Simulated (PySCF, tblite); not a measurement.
**C5H6BFO: geometry, infrared bands and NMR shifts**

What infrared bands and NMR shifts should C5H6BFO (`FBC1C=COC=C1`) show?

Computed with tblite 0.8.0 and PySCF 2.14.0, with density-fitted response routines of our own, on a single molecule in the gas phase. Atoms are numbered from 0 throughout.

### 1 The starting structure

14 atoms, charge 0, multiplicity 1; geometry from: force field or distance geometry start.

Bonds of the start (Å): F0–B1 1.45, B1–C2 1.58, C2–C3 1.48, C3–C4 1.32, C4–O5 1.39, O5–C6 1.40, C6–C7 1.32, C7–C2 1.48, B1–H8 1.20, C2–H9 1.12, C3–H10 1.09, C4–H11 1.09, C6–H12 1.09, C7–H13 1.08.

### 2 Optimising the geometry with GFN2-xTB

The job: settings as JSON, then the geometry in Å.

```
{"job": {"kind": "relax", "xc": "GFN2-xTB", "basis": "xTB"}, "charge": 0, "multiplicity": 1}
F      2.007900     0.881600    -1.693200
B      1.887900    -0.183900    -0.724400
C      0.721700    -0.116700     0.339200
C     -0.248800    -1.221100     0.186400
C     -1.549100    -1.090400     0.031900
O     -2.194000     0.141600    -0.047900
C     -1.349600     1.245600     0.075600
C     -0.043800     1.152500     0.254700
H      2.924600    -0.645600    -0.340400
H      1.176000    -0.252700     1.356200
H      0.128000    -2.244500     0.231000
H     -2.165500    -1.983200    -0.066100
H     -1.804200     2.241100     0.042300
H      0.508300     2.075200     0.332600
```

Started as:

```
> OMP_NUM_THREADS=1 python probes_run.py task.json out
```

The driver reads the jobs from task.json and runs them one after another.

The log of the run:

```text
step      E/eV     max force
  0    -646.80835    3.412
  1    -647.13313    1.898
  2    -647.24174    2.985
  3    -647.33085    0.981
  4    -647.39001    0.597
  5    -647.42075    0.556
  6    -647.43452    0.562
  7    -647.45102    0.425
  8    -647.46167    0.399
  9    -647.46622    0.248
 10    -647.46852    0.125
 11    -647.47040    0.144
 12    -647.47310    0.172
 13    -647.47513    0.136
 14    -647.47720    0.145
 15    -647.47960    0.161
 16    -647.48289    0.214
 17    -647.48660    0.200
 18    -647.48993    0.179
 19    -647.49254    0.133
 20    -647.49485    0.170
 21    -647.49744    0.173
 22    -647.50022    0.186
 23    -647.50257    0.156
 24    -647.50419    0.100
 25    -647.50523    0.070
 26    -647.50597    0.072
 27    -647.50656    0.069
 28    -647.50700    0.056
 29    -647.50732    0.048
 30    -647.50758    0.051
 31    -647.50783    0.057
 32    -647.50813    0.056
 33    -647.50853    0.060
 34    -647.50905    0.065
 35    -647.50966    0.071
 36    -647.51024    0.069
 37    -647.51075    0.061
 38    -647.51122    0.065
 39    -647.51174    0.075
 40    -647.51232    0.078
 41    -647.51295    0.081
 42    -647.51361    0.088
 43    -647.51426    0.069
 44    -647.51487    0.058
 45    -647.51541    0.070
 46    -647.51590    0.074
 47    -647.51644    0.072
 48    -647.51709    0.103
 49    -647.51784    0.068
 50    -647.51872    0.067
 51    -647.51914    0.056
 52    -647.51958    0.069
 53    -647.52012    0.067
 54    -647.52099    0.066
 55    -647.52169    0.061
 56    -647.52223    0.054
 57    -647.52267    0.054
 58    -647.52308    0.048
 59    -647.52341    0.053
 60    -647.52368    0.040
 61    -647.52394    0.053
 62    -647.52426    0.050
 63    -647.52463    0.035
 64    -647.52484    0.028
 65    -647.52500    0.033
 66    -647.52514    0.033
 67    -647.52532    0.036
 68    -647.52550    0.029
 69    -647.52561    0.027
 70    -647.52566    0.016
 71    -647.52569    0.016
 72    -647.52573    0.017
 73    -647.52578    0.020
 74    -647.52580    0.013
 75    -647.52582    0.014
 76    -647.52585    0.018
 77    -647.52590    0.026
 78    -647.52597    0.039
 79    -647.52609    0.052
 80    -647.52631    0.065
 81    -647.52670    0.089
 82    -647.52735    0.130
 83    -647.52832    0.127
 84    -647.52955    0.134
 85    -647.52959    0.167
 86    -647.53025    0.214
 87    -647.53083    0.050
 88    -647.53122    0.054
 89    -647.53212    0.192
 90    -647.53289    0.106
 91    -647.53364    0.096
 92    -647.53387    0.025
 93    -647.53396    0.071
 94    -647.53406    0.043
 95    -647.53415    0.039
 96    -647.53429    0.033
 97    -647.53438    0.027
 98    -647.53447    0.027
 99    -647.53461    0.025
100    -647.53476    0.030
101    -647.53487    0.040
102    -647.53498    0.039
103    -647.53509    0.032
104    -647.53522    0.015
105    -647.53526    0.011
106    -647.53529    0.013
107    -647.53531    0.014
108    -647.53533    0.012
109    -647.53534    0.006
```

Along the way: (not every step is listed)

```csv
step,energy from step 0 (eV),largest force (eV/Å)
0,0.0000,3.4125
1,-0.3248,1.8982
2,-0.4334,2.9851
3,-0.5225,0.9809
4,-0.5817,0.5967
5,-0.6124,0.5560
6,-0.6262,0.5624
7,-0.6427,0.4249
8,-0.6533,0.3988
17,-0.6782,0.1997
26,-0.6976,0.0725
35,-0.7013,0.0714
44,-0.7065,0.0582
53,-0.7118,0.0674
62,-0.7159,0.0503
71,-0.7173,0.0164
80,-0.7180,0.0654
89,-0.7238,0.1919
98,-0.7261,0.0270
104,-0.7269,0.0154
105,-0.7269,0.0107
106,-0.7269,0.0132
107,-0.7270,0.0145
108,-0.7270,0.0124
109,-0.7270,0.0064
```

Distances of close pairs at the start and the end, largest changes first:

| bond | before (Å) | after (Å) | change (Å) |
| --- | --- | --- | --- |
| F0–B1 | 1.445 | 1.313 | -0.132 |
| C2–C3 | 1.478 | 1.510 | +0.032 |
| C2–C7 | 1.485 | 1.512 | +0.027 |
| O5–C6 | 1.395 | 1.368 | -0.027 |
| C4–O5 | 1.393 | 1.366 | -0.027 |
| B1–H8 | 1.198 | 1.174 | -0.024 |
| C6–H12 | 1.095 | 1.080 | -0.015 |
| C2–H9 | 1.122 | 1.107 | -0.015 |

The end geometry stands in the next job.

### 3 Infrared spectrum with GFN2-xTB

The job: settings as JSON, then the geometry in Å.

```
{"job": {"kind": "ir", "xc": "GFN2-xTB", "basis": "xTB"}, "charge": 0, "multiplicity": 1}
F      2.517633     1.021294    -1.061241
B      1.938162    -0.098762    -0.693902
C      0.738289    -0.042305     0.353282
C     -0.193771    -1.229114     0.291839
C     -1.488126    -1.106167     0.047105
O     -2.147628     0.073718    -0.149303
C     -1.388087     1.200718     0.009750
C     -0.089311     1.219382     0.258275
H      2.380443    -1.091210    -1.139161
H      1.238953    -0.047775     1.340611
H      0.232748    -2.207039     0.441050
H     -2.168674    -1.942074    -0.014873
H     -1.994520     2.089234    -0.081080
H      0.423211     2.159627     0.375483
```

The log of the run:

```text
mode    cm-1     km/mol
  1      39.6      2.08
  2      63.3      0.19
  3     153.1      2.15
  4     239.0     11.12
  5     361.1      1.00
  6     428.3      1.03
  7     505.1     20.89
  8     516.6     15.21
  9     602.7      0.97
 10     707.4     35.49
 11     758.6     26.76
 12     793.7      1.20
 13     830.7     53.26
 14     876.3      4.67
 15     880.0      0.02
 16     926.9     29.24
 17     966.0     96.62
 18     999.1      1.12
 19    1022.1     32.28
 20    1050.4     42.47
 21    1093.1     53.05
 22    1153.6     26.31
 23    1202.4      1.68
 24    1207.0     49.86
 25    1250.6     49.99
 26    1280.3    110.03
 27    1297.2    220.92
 28    1335.0     55.37
 29    1709.3     62.85
 30    1742.7     73.28
 31    2611.0    126.51
 32    2778.9     61.02
 33    3086.7     12.69
 34    3088.1     14.41
 35    3110.5     28.45
 36    3113.7     44.41
```

Which atoms move in the most intense modes:

| cm⁻¹ | km/mol | atoms |
| --- | --- | --- |
| 966 | 96.6 | C6 26 %, C4 25 %, O5 11 % |
| 1280 | 110.0 | H12 20 %, H11 19 %, B1 16 % |
| 1297 | 220.9 | B1 40 %, C2 16 %, F0 13 % |
| 1335 | 55.4 | H11 20 %, H12 18 %, H10 12 %, H13 12 % |
| 1709 | 62.9 | C7 24 %, C3 24 %, C6 24 %, C4 24 % |
| 1743 | 73.3 | C3 24 %, C7 23 %, C4 23 %, C6 23 % |
| 2611 | 126.5 | H8 92 % |
| 2779 | 61.0 | H9 93 % |

### 4 NMR shieldings: PBE0/pcSseg-1

Same as in step 3 but for these lines:

```diff
@@ -1,2 +1,2 @@
-{"job": {"kind": "ir", "xc": "GFN2-xTB", "basis": "xTB"}, "charge": 0, "multiplicity": 1}
+{"job": {"kind": "nmr", "xc": "PBE0", "basis": "pcSseg-1"}, "charge": 0, "multiplicity": 1}
 F      2.517633     1.021294    -1.061241
```

With the program's defaults for keys left out, this is: GIAO PBE0/pcSseg-1 NMR shielding, non-relativistic, gas phase.

The log of the run:

```text
coarse grid: 12408 points
cycle   1  E = -393.4450011317  dE =  1.289e+00  |g| = 6.081e-01  |ddm| = 3.461e+00
cycle   2  E = -393.4027496091  dE =  4.225e-02  |g| = 8.206e-01  |ddm| = 9.997e-01
cycle   3  E = -393.5124453096  dE = -1.097e-01  |g| = 8.182e-02  |ddm| = 5.790e-01
cycle   4  E = -393.5133442282  dE = -8.989e-04  |g| = 3.990e-02  |ddm| = 7.903e-02
cycle   5  E = -393.5136692273  dE = -3.250e-04  |g| = 1.509e-02  |ddm| = 4.294e-02
cycle   6  E = -393.5137202774  dE = -5.105e-05  |g| = 5.612e-03  |ddm| = 1.808e-02
cycle   7  E = -393.5137274137  dE = -7.136e-06  |g| = 8.528e-04  |ddm| = 5.501e-03
final grid: 122296 points
cycle   8  E = -393.5764276904  dE = -4.766e-05  |g| = 9.740e-03  |ddm| = 2.974e-02
cycle   9  E = -393.5764012933  dE =  2.640e-05  |g| = 1.533e-02  |ddm| = 1.736e-02
cycle  10  E = -393.5764453184  dE = -4.403e-05  |g| = 2.228e-03  |ddm| = 1.179e-02
cycle  11  E = -393.5764465416  dE = -1.223e-06  |g| = 3.564e-04  |ddm| = 2.285e-03
cycle  12  E = -393.5764465671  dE = -2.548e-08  |g| = 1.596e-04  |ddm| = 4.041e-04
cycle  13  E = -393.5764465732  dE = -6.141e-09  |g| = 2.825e-05  |ddm| = 1.561e-04
cycle  14  E = -393.5764465734  dE = -1.743e-10  |g| = 6.878e-06  |ddm| = 3.101e-05
converged SCF energy = -393.5764465734

GIAO shielding tensors (ppm)
atom      isotropic    diamagn.    paramagn.     s11        s22        s33       span
  0 F      184.545     466.908    -282.362    -13.348     70.328    496.656    510.005
  1 B       47.862     190.056    -142.194     -4.630     62.834     85.382     90.012
  2 C      154.458     249.086     -94.628    132.637    150.943    179.794     47.157
  3 C       80.887     257.843    -176.956    -13.940    100.282    156.319    170.259
  4 C       38.704     249.201    -210.497    -63.109     71.449    107.773    170.882
  5 O      176.070     395.450    -219.380     58.811    121.632    347.766    288.956
  6 C       39.739     249.328    -209.589    -59.981     72.081    107.116    167.097
  7 C       82.182     258.079    -175.897    -13.220    100.461    159.305    172.525
  8 H       26.463      29.033      -2.569     25.116     25.515     28.759      3.643
  9 H       29.175      30.070      -0.896     25.334     27.736     34.454      9.120
 10 H       26.775      31.709      -4.934     25.260     27.281     27.783      2.522
 11 H       25.350      29.238      -3.888     22.934     25.344     27.773      4.839
 12 H       25.410      29.335      -3.925     22.859     25.442     27.930      5.071
 13 H       26.756      31.817      -5.061     24.725     27.051     28.492      3.767
```

It took 79 s on 1 thread of Intel Xeon at 2.50GHz, shared host; peak memory 0.75 GiB.

Shifts follow as δ = σ(reference) − σ, with reference shieldings (ppm) from runs at the same level and on the same kind of geometry: ¹H TMS 31.72, ¹³C TMS 186.9, ¹⁹F CFCl3 170.9, ¹⁷O H2O 336.1, ¹¹B BF3·OEt2 100.1. The references are single molecules in the gas phase, so shifts against H2O, NH3, PH3, H3PO4 or CFCl3 are not on the usual liquid scales and can be off by tens of ppm. Atoms listed in one row are averaged.

```
   atoms                                                  environment  σ (ppm)  δ (ppm)  δ scaled to CDCl3
  C4, C6                                 alkene carbon bearing oxygen     39.2    147.7              142.2
  C3, C7                β carbon of an enol-ether or enamine type C=C     81.5    105.4              100.9
      C2                                   allylic sp3 CH bonded to B    154.5     32.5               29.8
H11, H12                  hydrogen on an alkene carbon bearing oxygen    25.38     6.34               6.08
      H8                           hydrogen on a boron bonded to C, F    26.46     5.25                  –
H10, H13  hydrogen on a β carbon of an enol-ether or enamine type C=C    26.77     4.95               4.77
      H9                    hydrogen on an allylic sp3 CH bonded to B    29.17     2.54               2.50
      F0                                         fluorine bonded to B    184.5    -13.6                  –
      B1                                      boron bonded to C, F, H     47.9     52.2                  –
      O5                                                 ether oxygen    176.1    160.0                  –
```

The scaled column applies a straight-line fit of computed shieldings to shifts measured in CDCl3, and one for carbons that bear F (root-mean-square error 0.16 ppm for H, 1.9 ppm for C).

Charges from the same density, by scheme (e):

| atoms | Mulliken | IAO | Hirshfeld | ESP fit |
| --- | --- | --- | --- | --- |
| F0 | -0.28 | -0.29 | -0.12 | -0.25 |
| B1 | 0.60 | 0.44 | 0.24 | 0.38 |
| C2 | -0.35 | -0.29 | -0.10 | 0.50 |
| C3, C7 | -0.26 | -0.22 | -0.08 | -0.52 |
| C4, C6 | 0.22 | 0.04 | 0.02 | 0.17 |
| O5 | -0.44 | -0.30 | -0.10 | -0.30 |

Mayer bond orders: F0–B1 1.16, B1–C2 0.91, C2–C3 1.01, C3–C4 1.86, C4–O5 0.99, O5–C6 0.98, C6–C7 1.87, C7–C2 1.01.

Ring of atoms C2, C3, C4, O5, C6, C7: NICS(0) 3.8, NICS(1) 1.3, NICS(1)zz 9.5 ppm (means of both faces).

Orbitals, density, ELF and potential are computed afterwards from the orbital file.

Frontier orbitals at PBE0/pcSseg-1, with the share of their density that lies nearest to each atom:

```
orbital  energy (eV)                                                  lies on
   HOMO        -6.11  O5 21 %; C3, C7 about 17 % each; C4, C6 about 10 % each
   LUMO        -0.66                                B1 54 %; H8 16 %; F0 14 %
```

ELF in a plane through or near 7 of the atoms.

Values, 10 rows by 14 columns:
```
0.00 0.00 0.00 0.00 0.00 0.00 0.00 0.00 0.00 0.00 0.00 0.00 0.00 0.00
0.00 0.00 0.00 0.00 0.00 0.00 0.00 0.00 0.00 0.01 0.00 0.00 0.00 0.00
0.00 0.00 0.00 0.01 0.00 0.05 0.54 0.15 0.14 0.99 0.99 0.04 0.00 0.00
0.00 0.00 0.25 0.72 0.71 0.01 0.59 0.62 0.58 0.97 0.86 0.01 0.00 0.00
0.00 0.01 0.54 0.82 0.78 0.23 0.42 0.59 0.53 0.82 0.63 0.36 0.01 0.00
0.00 0.00 0.03 0.44 0.47 0.84 0.52 0.24 0.24 0.82 0.78 0.49 0.01 0.00
0.00 0.00 0.91 1.00 0.99 0.09 0.33 0.69 0.75 0.49 0.74 0.01 0.00 0.00
0.00 0.00 0.08 0.71 0.42 0.01 0.59 0.61 0.08 0.97 1.00 0.57 0.00 0.00
0.00 0.00 0.00 0.00 0.00 0.00 0.07 0.06 0.00 0.03 0.09 0.00 0.00 0.00
0.00 0.00 0.00 0.00 0.00 0.00 0.00 0.00 0.00 0.00 0.00 0.00 0.00 0.00
```
The map spans 10.5 Å across and 9.6 Å up, centred on the molecule. Atoms in the plane (x, y in Å): F0 (-2.6, 1.0), B1 (-2.0, -0.1), C4 (1.5, -1.1), O5 (2.1, 0.1), C6 (1.4, 1.2), H11 (2.2, -1.9), H12 (1.9, 2.1).

log10 of the density (e/Å³) in the same plane.

Ten even steps from '0' (-4.0) to '9' (1.5):
```
0000000000000000000000000000
0000000000000000000000000000
0000000000011111111110000000
0000000001122322233332100000
0000112222334444455553210000
0001334443445555567664320000
0013456665456666777764320000
0024568876556677787654321000
0024568886666666777776432000
0013567777666665678986542000
0012456798766666678876542000
0012456776666666777765431000
0012456666556677777765321000
0012345555445666677775321000
0001233333345555556665321000
0000122222334444444544210000
0000000111122332222222100000
0000000000011111111110000000
0000000000000000000000000000
0000000000000000000000000000
```
The map spans 10.5 Å across and 9.6 Å up, centred on the molecule. Atoms in the plane (x, y in Å): F0 (-2.6, 1.0), B1 (-2.0, -0.1), C4 (1.5, -1.1), O5 (2.1, 0.1), C6 (1.4, 1.2), H11 (2.2, -1.9), H12 (1.9, 2.1).

On the surface of density 0.002 e/bohr³ the electrostatic potential runs from -0.99 V near O5 to 1.60 V near B1.

### 5 Results

| quantity | value |
| --- | --- |
| strongest single infrared mode (GFN2-xTB) | 1297 cm⁻¹, 221 km/mol |
| zero-point energy (GFN2-xTB) | 62.6 kcal/mol |
| ¹³C shifts against TMS (PBE0/pcSseg-1, means over atoms taken as alike) | 147.7, 105.4, 32.5 ppm |
| ¹H shifts against TMS (PBE0/pcSseg-1, means over atoms taken as alike) | 6.34, 5.25, 4.95, 2.54 ppm |
| ¹⁹F shifts against CFCl3 (PBE0/pcSseg-1) | -13.6 ppm |
| ¹¹B shifts against BF3·OEt2 (PBE0/pcSseg-1) | 52.2 ppm |
| ¹⁷O shifts against H2O (PBE0/pcSseg-1) | 160.0 ppm |
| surface potential, least and greatest | -0.99 V and 1.60 V |

In words: The optimisation took 109 steps and gained 0.727 eV; among the close pairs (by a distance rule), F0–B1 changed most, from 1.445 to 1.313 Å. All 36 modes are real, so the xTB geometry is a minimum. The strongest single mode, at 1297 cm⁻¹, has its largest shares on B1, C2 and F0 (the list is cut at 3 atoms). Unscaled tight-binding wavenumbers are off by several per cent, some by more. Its intensities can rank the bands wrongly. C4, C6 (mean) (alkene carbon bearing oxygen) lies farthest downfield among carbon, at 147.7 ppm; an sp2 carbon further deshielded by the attached heteroatom. The most deshielded hydrogen is H11, H12 (mean) (hydrogen on an alkene carbon bearing oxygen), at 6.34 ppm: olefinic region. At PBE0/pcSseg-1: The largest span, 510 ppm, is at F0, where the paramagnetic term is -282 ppm. At PBE0/pcSseg-1, counted by nearest atom on the grid, the HOMO lies on O5 21 %; C3, C7 about 17 % each, the LUMO on B1 54 %; H8 16 %.
